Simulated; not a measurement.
**Iron, beta-Sn type under BLYP: from relaxation to bulk modulus**

The plan for iron in the beta-Sn type structure: relax it, solve it on a dense k-mesh, then scale the cell to 7 volumes from 88 to 112 % of the relaxed one and try a fit of the equation of state. The start is ferromagnetic. The k-meshes are 14×14×10 for the relaxation; 24×24×22 for the dense run; 17×17×15 for the volumes.

Computed with an electronic-structure code (DFT BLYP, plane waves (420 eV) with PAW, scalar-relativistic; PBE-made PAW files, unless a step says otherwise).

## 1. The system as given

The structure is tetragonal, space group I4_1/amd (No. 141). The conventional cell has a = 4.491 Å, b = 4.491 Å, c = 2.452 Å, α = 90.00°, β = 90.00°, γ = 90.00°. Around Fe (site symmetry -4m2) lie 6 Fe at 2.33 to 2.45 Å.

Coordinates:

```
CELL_PARAMETERS angstrom
-2.24559 2.24559 1.22609
2.24559 -2.24559 1.22609
2.24559 2.24559 -1.22609
ATOMIC_POSITIONS crystal
Fe 0.00000 0.00000 0.00000
Fe 0.75000 0.25000 0.50000
```

Starting moments (μB): +2.5 ×2.

## 2. Geometry optimisation

Contents of input.yaml:

```yaml
crystal:
  lattice:
    - [-2.245591907, 2.245591907, 1.2260931812]
    - [2.245591907, -2.245591907, 1.2260931812]
    - [2.245591907, 2.245591907, -1.2260931812]
  atoms:
    - { symbol: Fe, position: [0.0, 0.0, 0.0], spin: 2.5 }
    - { symbol: Fe, position: [0.75, 0.25, 0.5], spin: 2.5 }
hamiltonian:
  xc: blyp
  pseudopotentials:
    kind: paw
    paw:
      Fe: "pseudopotentials/Fe.paw"
basis:
  ecutwfc: 420
  fft_grid_basis: typed
kpoints:
  mp_grid: { grid: [14, 14, 10], shift: [0, 0, 0] }
magnetization:
  spin_polarized: true
scf:
  occupations: { method: fermi_dirac, width: 0.05 }
relax:
  max_steps: 60
  f_tol: 0.01
  cell: {}
```

The log of the run:

```text
Warning: crystal.symmetry: narrowed to the stabiliser of the k-point mesh — unitary ops 16 → 4; excluded 12 operations that carry a point of the 14×14×10 mesh (shift [0, 0, 0]) off the mesh (the run samples exactly the mesh kpoints.mp_grid names, as under crystal.symmetry.detect: false, and its converged state has the mesh's symmetry, not the crystal's; ε∞, the Born charges and the force constants of a linear response (`dielectric:` by the response, `phonons.method: dfpt`) are averaged over those of the crystal's operations that the state keeps within a tolerance, where `mesh_tensors`, `unaveraged_element` or `gamma_mean_max_change_ev_ang2` stands beside them; a row that `dielectric.field_direction` solves alone is averaged likewise, with nothing beside; a Γ-centred mesh of equal divisions is mapped onto itself by every operation and keeps the whole group, as does a half-shifted one under kpoints.further_shifts: images)
Warning: RAYON_NUM_THREADS=2 ignored (pool sized by the plan → 2); use --threads N
Engine: dft, aarch64-unknown-linux-gnu
Pseudopotentials: kind: paw
Pseudopotential: Fe, paw, valence charge 16, recommended cutoff 420 eV (normal), <dir>
Functional definition: BLYP
  parameter beta = 0.0042
  parameter a = 0.04918
  parameter b = 0.132
  parameter c = 0.2533
  parameter d = 0.349
  exchange = b88_x(beta = beta)
  correlation = lyp_c(a = a, b = b, c = c, d = d)
Crystal: 2 atoms, lattice volume = 24.731 Å³
Basis set: ecut = 420 eV, 485 PW (Γ), exchange–correlation on 48×48×48 points (8 copies of the dense FFT grid, shifted against one another)
Bands: 23, of which v1, the nominal top of the filled ones, is band 16 counted from 1 (15 counted from 0)
Symmetry: 4 space group operations
k-points: 534 of 1960
Non-local potential: Fe, projectors of the file, l = 0: 3, l = 1: 2, l = 2: 3, l = 3: 1
PAW form: soft (Blöchl's): semilocal exchange-correlation on the pseudo side does not see the compensation charge
PAW frozen core: Fe, regenerated for the run's functional, and the local potential with it (the file was generated under x = pbe(κ = 0.804, μ = 0.2195149727645171), c = pbe(β = 0.06672455060314922))
PAW one-centre angular grid: Fe, 590 points (default); XC on 64 Gauss nodes
Initial density: superposition of atomic densities (chi_scale 0.1, normalization cell)
Starting moments: Σ|m| = 5 μB on 2 of 2 sites
Initial wavefunctions: pseudopotential atomic-orbital guess
Functional: x = b88, c = lyp
iter 1 solved again at ethr=2.74e-3 eV; its pass at ethr=3.10e-3 eV (dr2=8.78e-1 eV) is discarded
SCF iter   1: F=—  HF=-8974.036042 eV  |F-HF|=—  |Δ(HF+E_count)|=         —  Δρ=6.20e-2 (↑3.14e-2 ↓6.20e-2)  dr2=8.79e-1  dr2_m=1.94e-1  M=4.636 μB ∫|m|=4.684 μB  β_m=0.30  ethr=2.74e-3  ⟨swp⟩=1.0  Hψ=123453  notcnv=0
Mixer restart at iter 1: flushing history
preconditioner: auto → none  [metal: Δε(μ)=0.002 eV  Ē_g=7.888 eV  σ=0.050 eV  W_gap=0.01  n_scr=8 (ndim 8)  ℏωp=29.9 eV  f_vac=0.000  D(μ)=2.61/eV (n_scr^D=36)  sad-step TF]
SCF iter   2: F=—  HF=-8974.065778 eV  |F-HF|=—  |Δ(HF+E_count)|=   2.97e-2  Δρ=3.65e-2 (↑1.42e-2 ↓3.65e-2)  dr2=7.05e-2  dr2_m=1.34e-1  M=4.687 μB ∫|m|=4.748 μB  β_m=0.42  ethr=2.74e-3  ⟨swp⟩=2.5  Hψ=36603  notcnv=0
SCF iter   3: F=—  HF=-8974.906455 eV  |F-HF|=—  |Δ(HF+E_count)|=         —  Δρ=1.65e-2 (↑9.13e-3 ↓1.65e-2)  dr2=1.48e-2  dr2_m=3.10e-2  M=4.611 μB ∫|m|=4.696 μB  β_m=0.42  ethr=2.20e-4  ⟨swp⟩=3.0  Hψ=48340  notcnv=0  defer=654
Mixer restart at iter 3: flushing history
SCF iter   4: F=—  HF=-8975.199980 eV  |F-HF|=—  |Δ(HF+E_count)|=   2.94e-1  Δρ=1.03e-2 (↑8.19e-3 ↓1.03e-2)  dr2=1.64e-2  dr2_m=1.31e-2  M=4.606 μB ∫|m|=4.703 μB  β_m=0.71  ethr=4.62e-5  ⟨swp⟩=2.6  Hψ=43461  notcnv=0  defer=848
SCF iter   5: F=—  HF=-8975.469455 eV  |F-HF|=—  |Δ(HF+E_count)|=   2.69e-1  Δρ=1.56e-2 (↑1.56e-2 ↓2.97e-3)  dr2=3.35e-2  dr2_m=1.47e-2  M=4.470 μB ∫|m|=4.590 μB  β_m=0.55  ethr=4.62e-5  ⟨swp⟩=3.0  Hψ=54102  notcnv=0  defer=891
SCF iter   6: F=—  HF=-8975.448529 eV  |F-HF|=—  |Δ(HF+E_count)|=   2.09e-2  Δρ=3.32e-3 (↑3.32e-3 ↓2.02e-3)  dr2=5.08e-3  dr2_m=2.55e-4  M=4.563 μB ∫|m|=4.683 μB  β_m=0.62  ethr=4.62e-5  ⟨swp⟩=2.4  Hψ=52691  notcnv=0  defer=935
SCF iter   7: F=—  HF=-8975.454416 eV  |F-HF|=—  |Δ(HF+E_count)|=   5.89e-3  Δρ=4.54e-4 (↑3.58e-4 ↓4.54e-4)  dr2=1.81e-5  dr2_m=3.17e-5  M=4.538 μB ∫|m|=4.661 μB  β_m=0.79  ethr=1.59e-5  ⟨swp⟩=2.0  Hψ=39629  notcnv=0  defer=950
SCF iter   8: F=—  HF=-8975.454696 eV  |F-HF|=—  |Δ(HF+E_count)|=   2.81e-4  Δρ=1.57e-4 (↑1.57e-4 ↓1.41e-4)  dr2=1.13e-6  dr2_m=4.45e-6  M=4.535 μB ∫|m|=4.659 μB  β_m=0.90  ethr=5.64e-8  ⟨swp⟩=2.1  Hψ=40170  notcnv=0  defer=950
SCF iter   9: F=—  HF=-8975.454709 eV  |F-HF|=—  |Δ(HF+E_count)|=   1.28e-5  Δρ=6.03e-5 (↑6.03e-5 ↓1.03e-5)  dr2=6.79e-7  dr2_m=1.84e-7  M=4.534 μB ∫|m|=4.659 μB  β_m=0.87  ethr=3.54e-9  ⟨swp⟩=2.4  Hψ=39466  notcnv=0  defer=950
SCF iter  10: F=—  HF=-8975.454709 eV  |F-HF|=—  |Δ(HF+E_count)|=   2.01e-7  Δρ=7.39e-6 (↑7.39e-6 ↓2.79e-6)  dr2=1.96e-8  dr2_m=3.18e-9  M=4.535 μB ∫|m|=4.659 μB  β_m=0.73  ethr=2.12e-9  ⟨swp⟩=2.0  Hψ=32054  notcnv=0  defer=950
SCF iter  11: F=-8975.454709 eV  HF=-8975.454709 eV  |F-HF|=2.15e-10  |Δ(HF+E_count)|=   3.27e-9  Δρ=1.44e-6 (↑1.44e-6 ↓5.60e-7)  dr2=4.35e-10  dr2_m=1.49e-10  M=4.535 μB ∫|m|=4.659 μB  ethr=6.14e-11  ⟨swp⟩=2.3  Hψ=74817  notcnv=0
SCF 1 converged in 11 iterations: F = -8975.454709 eV  dr2 = 4.35e-10
relax step   1: F+E_penalty+E_count = -8975.45470877 eV  Δ(F+E_penalty+E_count) = +0.000e0 eV  max|allowed force component| = 7.290e-4 eV/Å  Δτ_max = 0.0000 Å  P = +9.518 GPa  Ω = 24.731 Å³  (11 SCF iters, dr2 threshold 1.00e-7 eV, accepted)
[... from here on, the SCF cycles and remarks between the steps are left out ...]
relax step   2: F+E_penalty+E_count = -8975.49570378 eV  Δ(F+E_penalty+E_count) = -4.100e-2 eV  max|allowed force component| = 5.830e-4 eV/Å  Δτ_max = 0.0001 Å  P = +5.610 GPa  Ω = 25.551 Å³  energy of the carried Pulay correction = -5.197e-4 eV  (9 SCF iters, dr2 threshold 2.00e-7 eV, accepted)
relax step   3: F+E_penalty+E_count = -8975.52266744 eV  Δ(F+E_penalty+E_count) = -2.696e-2 eV  max|allowed force component| = 1.636e-4 eV/Å  Δτ_max = 0.0002 Å  P = +0.144 GPa  Ω = 26.847 Å³  energy of the carried Pulay correction = -1.291e-3 eV  (8 SCF iters, dr2 threshold 2.00e-7 eV, accepted)
relax step   4: F+E_penalty+E_count = -8975.52274681 eV  Δ(F+E_penalty+E_count) = -7.937e-5 eV  max|allowed force component| = 6.439e-4 eV/Å  Δτ_max = 0.0000 Å  P = -0.015 GPa  Ω = 26.888 Å³  energy of the carried Pulay correction = -1.313e-3 eV  (6 SCF iters, dr2 threshold 2.00e-7 eV, accepted)
relax step   5: F+E_penalty+E_count = -8975.52340952 eV  Δ(F+E_penalty+E_count) = -6.627e-4 eV  max|allowed force component| = 2.853e-3 eV/Å  Δτ_max = 0.0003 Å  P = -0.343 GPa  Ω = 26.971 Å³  energy of the carried Pulay correction = -1.355e-3 eV  (8 SCF iters, dr2 threshold 8.94e-8 eV, accepted)
relax step   6: F+E_penalty+E_count = -8975.54583998 eV  Δ(F+E_penalty+E_count) = -2.243e-2 eV  max|allowed force component| = 8.248e-3 eV/Å  Δτ_max = 0.0014 Å  P = -2.561 GPa  Ω = 27.319 Å³  energy of the carried Pulay correction = -1.529e-3 eV  (8 SCF iters, dr2 threshold 2.00e-7 eV, accepted)
relax step   7: F+E_penalty+E_count = -8975.61324763 eV  Δ(F+E_penalty+E_count) = -6.741e-2 eV  max|allowed force component| = 9.203e-3 eV/Å  Δτ_max = 0.0008 Å  P = -4.989 GPa  Ω = 27.227 Å³  energy of the carried Pulay correction = -1.453e-3 eV  (8 SCF iters, dr2 threshold 2.00e-7 eV, accepted)
relax step   8: F+E_penalty+E_count = -8975.71462102 eV  Δ(F+E_penalty+E_count) = -1.014e-1 eV  max|allowed force component| = 7.109e-3 eV/Å  Δτ_max = 0.0001 Å  P = -5.695 GPa  Ω = 26.522 Å³  energy of the carried Pulay correction = -1.031e-3 eV  (9 SCF iters, dr2 threshold 2.00e-7 eV, accepted)
relax step   9: F+E_penalty+E_count = -8975.80532860 eV  Δ(F+E_penalty+E_count) = -9.071e-2 eV  max|allowed force component| = 9.044e-3 eV/Å  Δτ_max = 0.0005 Å  P = -7.186 GPa  Ω = 25.719 Å³  energy of the carried Pulay correction = -5.278e-4 eV  (9 SCF iters, dr2 threshold 2.00e-7 eV, accepted)
relax step  10: F+E_penalty+E_count = -8975.89173004 eV  Δ(F+E_penalty+E_count) = -8.640e-2 eV  max|allowed force component| = 1.202e-3 eV/Å  Δτ_max = 0.0009 Å  P = -0.680 GPa  Ω = 24.158 Å³  energy of the carried Pulay correction = +4.447e-4 eV  (9 SCF iters, dr2 threshold 2.00e-7 eV, accepted)
relax step  11: F+E_penalty+E_count = -8975.89243288 eV  Δ(F+E_penalty+E_count) = -7.028e-4 eV  max|allowed force component| = 6.097e-3 eV/Å  Δτ_max = 0.0019 Å  P = +0.619 GPa  Ω = 23.235 Å³  energy of the carried Pulay correction = +1.078e-3 eV  (9 SCF iters, dr2 threshold 2.00e-7 eV, accepted)
relax step  12: F+E_penalty+E_count = -8975.90629932 eV  Δ(F+E_penalty+E_count) = -1.387e-2 eV  max|allowed force component| = 1.607e-3 eV/Å  Δτ_max = 0.0007 Å  P = -0.016 GPa  Ω = 23.659 Å³  energy of the carried Pulay correction = +7.741e-4 eV  (9 SCF iters, dr2 threshold 2.00e-7 eV, accepted)
relax step  13: F+E_penalty+E_count = -8975.90632615 eV  Δ(F+E_penalty+E_count) = -2.683e-5 eV  max|allowed force component| = 7.016e-4 eV/Å  Δτ_max = 0.0001 Å  P = +0.029 GPa  Ω = 23.670 Å³  energy of the carried Pulay correction = +7.654e-4 eV  (5 SCF iters, dr2 threshold 2.00e-7 eV, accepted)
relax step  14: F+E_penalty+E_count = -8976.00719743 eV  Δ(F+E_penalty+E_count) = -1.009e-1 eV  max|allowed force component| = 7.402e-4 eV/Å  Δτ_max = 0.0000 Å  P = +5.696 GPa  Ω = 23.670 Å³  stress off target by 1.52e1 GPa  SCF on the basis re-selected at this cell (its energy is not comparable with the rows above)  (12 SCF iters)
relax step  15: F+E_penalty+E_count = -8976.04006010 eV  Δ(F+E_penalty+E_count) = -3.286e-2 eV  max|allowed force component| = 8.629e-3 eV/Å  Δτ_max = 0.0002 Å  P = +1.118 GPa  Ω = 24.686 Å³  energy of the carried Pulay correction = -7.512e-4 eV  (9 SCF iters, dr2 threshold 2.00e-7 eV, accepted)
relax step  16: F+E_penalty+E_count = -8976.10161698 eV  Δ(F+E_penalty+E_count) = -6.156e-2 eV  max|allowed force component| = 1.863e-2 eV/Å  Δτ_max = 0.0030 Å  P = +0.763 GPa  Ω = 24.741 Å³  energy of the carried Pulay correction = -8.203e-4 eV  (10 SCF iters, dr2 threshold 2.00e-7 eV, accepted)
relax step  17: F+E_penalty+E_count = -8976.13131053 eV  Δ(F+E_penalty+E_count) = -2.969e-2 eV  max|allowed force component| = 7.326e-3 eV/Å  Δτ_max = 0.0009 Å  P = +1.386 GPa  Ω = 24.570 Å³  energy of the carried Pulay correction = -7.551e-4 eV  (9 SCF iters, dr2 threshold 2.00e-7 eV, accepted)
relax step  18: F+E_penalty+E_count = -8976.13173166 eV  Δ(F+E_penalty+E_count) = -4.211e-4 eV  max|allowed force component| = 1.735e-3 eV/Å  Δτ_max = 0.0012 Å  P = -1.298 GPa  Ω = 24.969 Å³  energy of the carried Pulay correction = -1.007e-3 eV  (9 SCF iters, dr2 threshold 2.00e-7 eV, accepted)
relax step  19: F+E_penalty+E_count = -8976.13273710 eV  Δ(F+E_penalty+E_count) = -1.005e-3 eV  max|allowed force component| = 2.649e-5 eV/Å  Δτ_max = 0.0000 Å  P = -0.133 GPa  Ω = 24.787 Å³  energy of the carried Pulay correction = -8.912e-4 eV  (7 SCF iters, dr2 threshold 2.00e-7 eV, accepted)
relax step  20: F+E_penalty+E_count = -8976.13277038 eV  Δ(F+E_penalty+E_count) = -3.328e-5 eV  max|allowed force component| = 4.570e-4 eV/Å  Δτ_max = 0.0000 Å  P = +0.031 GPa  Ω = 24.760 Å³  energy of the carried Pulay correction = -8.718e-4 eV  (7 SCF iters, dr2 threshold 1.21e-7 eV, accepted)
relax step  21: F+E_penalty+E_count = -8976.13276949 eV  Δ(F+E_penalty+E_count) = +8.853e-7 eV  max|allowed force component| = 1.929e-4 eV/Å  Δτ_max = 0.0000 Å  P = -0.001 GPa  Ω = 24.766 Å³  energy of the carried Pulay correction = -8.764e-4 eV  (6 SCF iters, dr2 threshold 2.31e-8 eV, accepted)
relax step  22: F+E_penalty+E_count = -8976.14388550 eV  Δ(F+E_penalty+E_count) = -1.112e-2 eV  max|allowed force component| = 2.158e-4 eV/Å  Δτ_max = 0.0000 Å  P = +0.958 GPa  Ω = 24.766 Å³  stress off target by 2.27e0 GPa  SCF on the basis re-selected at this cell (its energy is not comparable with the rows above)  (11 SCF iters)
relax step  23: F+E_penalty+E_count = -8976.14550726 eV  Δ(F+E_penalty+E_count) = -1.622e-3 eV  max|allowed force component| = 1.002e-3 eV/Å  Δτ_max = 0.0001 Å  P = +0.220 GPa  Ω = 24.903 Å³  energy of the carried Pulay correction = -1.081e-4 eV  (8 SCF iters, dr2 threshold 2.00e-7 eV, accepted)
relax step  24: F+E_penalty+E_count = -8976.14551009 eV  Δ(F+E_penalty+E_count) = -2.831e-6 eV  max|allowed force component| = 1.723e-3 eV/Å  Δτ_max = 0.0002 Å  P = -0.135 GPa  Ω = 24.970 Å³  energy of the carried Pulay correction = -1.634e-4 eV  (7 SCF iters, dr2 threshold 2.00e-7 eV, accepted)
relax step  25: F+E_penalty+E_count = -8976.14557440 eV  Δ(F+E_penalty+E_count) = -6.431e-5 eV  max|allowed force component| = 2.021e-4 eV/Å  Δτ_max = 0.0001 Å  P = +0.002 GPa  Ω = 24.944 Å³  energy of the carried Pulay correction = -1.421e-4 eV  (6 SCF iters, dr2 threshold 2.00e-7 eV, accepted)
relax step  26: F+E_penalty+E_count = -8976.14573763 eV  Δ(F+E_penalty+E_count) = -1.632e-4 eV  max|allowed force component| = 2.184e-4 eV/Å  Δτ_max = 0.0000 Å  P = +0.004 GPa  Ω = 24.944 Å³  stress off target by 2.61e-2 GPa  SCF on the basis re-selected at this cell (its energy is not comparable with the rows above)  (9 SCF iters)
basis re-selected at this cell: Δ(F+E_penalty+E_count) = -1.632e-4 eV, ΔP = +0.002 GPa vs the last step (what re-selecting the basis moved, of the pressure what is left beyond the Pulay correction that the steps carried, after the strain that the cell walked since its last selection, with what the two solves' SCF thresholds leave and, on support functions, any second-order correction that the steps lacked; it is no measure of the basis error at this ecutwfc). The dense FFT grid was sized anew with the basis: this SCF ran on 32×32×18 points, the steps before it on 30×30×18, so part of this shift can come from that change (see relax.cell in the input reference). This SCF's stress stands 2.61e-2 GPa from its target on what of the cell is left free (relax.cell.stress_tol is 5.00e-2 GPa) and its largest allowed force component is 2.18e-4 eV/Å (relax.f_tol is 1.00e-2 eV/Å): within both. The SCF that opened basis_selection 3 on the relax_step rows held site moments apart from the step before it or from the last such SCF, and the relaxation stands in the state that it held: that need not be the state that the run set out in. Its row bears moments_apart
SCF converged after 9 iterations
Magnetization: 5.0780 μB (18.5390 up, 13.4610 down)
Absolute magnetization: 5.2993 μB (∫|ρ↑−ρ↓|, with the PAW one-centre terms)
Spin contamination: 0.0889 ħ² per cell (⟨S²⟩ above its minimum at these occupations)
Per-site moments (μB) at R_I (Å): [(2.5752755713888535, 1.0260826191048538), (2.575275571388853, 1.0260826191048538)]
Free energy (F): -8976.145738 eV
Harris-Foulkes:  -8976.145738 eV  (|F-HF|=1.82e-12)
Internal energy: -8976.132917 eV  (E = F + TS)
E sigma→0 (E₀):  -8976.139327 eV
Entropy (-TS):   -0.012821 eV (-6.410 meV/atom)
Fermi energy:    17.092853 eV
--- Per-component energies (eV) ---
  E_band       = -464.009319
  E_kinetic    = 698.204607
  E_local      = -4377.654404  (includes V_loc(G=0)·N_el)
  E_nonlocal   = 438.297188
  E_hartree    = 1836.598513
  E_xc         = -230.557419
  E_vxc        = -296.097611  (∫ρ·V_xc dr)
  E_paw        = -2755.181897  (= ΣΔE_a)
  E_vpaw       = -599.957816  (= ΣTr[D̂ρ^β])
  E_aug_tail   = 0.001603  (compensation charges beyond the density's cutoff)
  E_ewald      = -4585.861007
  E_core_change = 0.019898  (= ΣΔE_core)
  E_smearing   = -0.012821  (= −TS)
  E_closure    = 0.000000  (closes the sum)
  Σ components = -8976.145738   (vs F -8976.145738, Δ=0.00e0)
--- Forces (eV/Å), atoms counted from 1 ---
  atom   1  Fe     0.00021837    -0.00021837     0.00000000
  atom   2  Fe    -0.00021837     0.00021837    -0.00000000
  max |Σ_I F_I| component: 0.00e0 eV/Å
--- Stress (GPa, compression-positive) ---
        0.005767      -0.020330      -0.001011
       -0.020330       0.005767      -0.001011
       -0.001011      -0.001011       0.001510
  P = ⅓ Tr σ = 0.0043 GPa (0.043 kbar)
--- Relaxed structure (23 steps of the walk, 23 accepted, 3 SCFs on fresh bases) ---
  F+E_penalty+E_count = -8976.14573763 eV   max|allowed force component| = 2.184e-4 eV/Å   (the final SCF, on the basis selected at the relaxed cell)
  cell:  # Å, volume = 24.9443 Å³
    - [-3.0645755636768834, 3.0587242786889304, 1.2437296259954023]
    - [3.0587242786889304, -3.0645755636768834, 1.2437296259954023]
    - [1.6406366613532886, 1.6406366613532886, -1.2544462651676702]
  atoms:
    - { symbol: Fe, position: [-0.00011474450565796072, 0.00011474450565796072, 9.124860984489394e-25] }
    - { symbol: Fe, position: [0.7501147445056577, 0.2498852554943419, 0.49999999999999967] }
```

Run time: 8.6 min. Hardware: 2 threads of an Arm CPU, shared host; peak memory 0.7 GiB.

The walk, from the log:

```
step  energy change (meV/atom)  largest force (eV/Å)  pressure (GPa)  volume (Å³/atom)
   1                      0.00                0.0007            9.52            12.366
   2                    -20.50                0.0006            5.61            12.776
   3                    -33.98                0.0002            0.14            13.424
   4                    -34.02                0.0006           -0.02            13.444
   5                    -34.35                0.0029           -0.34            13.485
   6                    -45.57                0.0082           -2.56            13.660
   7                    -79.27                0.0092           -4.99            13.614
   8                   -129.96                0.0071           -5.69            13.261
   9                   -175.31                0.0090           -7.19            12.859
  10                   -218.51                0.0012           -0.68            12.079
  11                   -218.86                0.0061            0.62            11.618
  12                   -225.80                0.0016           -0.02            11.830
  13                   -225.81                0.0007            0.03            11.835
  14                   -276.24                0.0007            5.70            11.835
  15                   -292.68                0.0086            1.12            12.343
  16                   -323.45                0.0186            0.76            12.370
  17                   -338.30                0.0073            1.39            12.285
  18                   -338.51                0.0017           -1.30            12.484
  19                   -339.01                0.0000           -0.13            12.393
  20                   -339.03                0.0005            0.03            12.380
  21                   -339.03                0.0002            0.00            12.383
  22                   -344.59                0.0002            0.96            12.383
  23                   -345.40                0.0010            0.22            12.451
  24                   -345.40                0.0017           -0.13            12.485
  25                   -345.43                0.0002            0.00            12.472
  26                   -345.51                0.0002            0.00            12.472
```

Steps that repeat a cell are solved on a basis chosen anew, so their changes of energy are no gain of the relaxation.

Changes in the cell that was computed:

|  | before | after | change |
| --- | --- | --- | --- |
| a (Å) | 3.404 | 4.505 | +32.3 % |
| b (Å) | 3.404 | 4.505 | +32.3 % |
| c (Å) | 3.404 | 2.638 | -22.5 % |
| α (°) | 97.45 | 97.59 | +0.1 % |
| β (°) | 97.45 | 97.59 | +0.1 % |
| γ (°) | 137.78 | 147.95 | +7.4 % |
| volume (Å³/atom) | 12.366 | 12.472 | +0.9 % |
| shortest distance (Å) | 2.328 | 2.487 | +6.9 % |
| space group (spins left aside) | I4_1/amd | C2/c | changed |

(Part 1 of 3 ends here.)
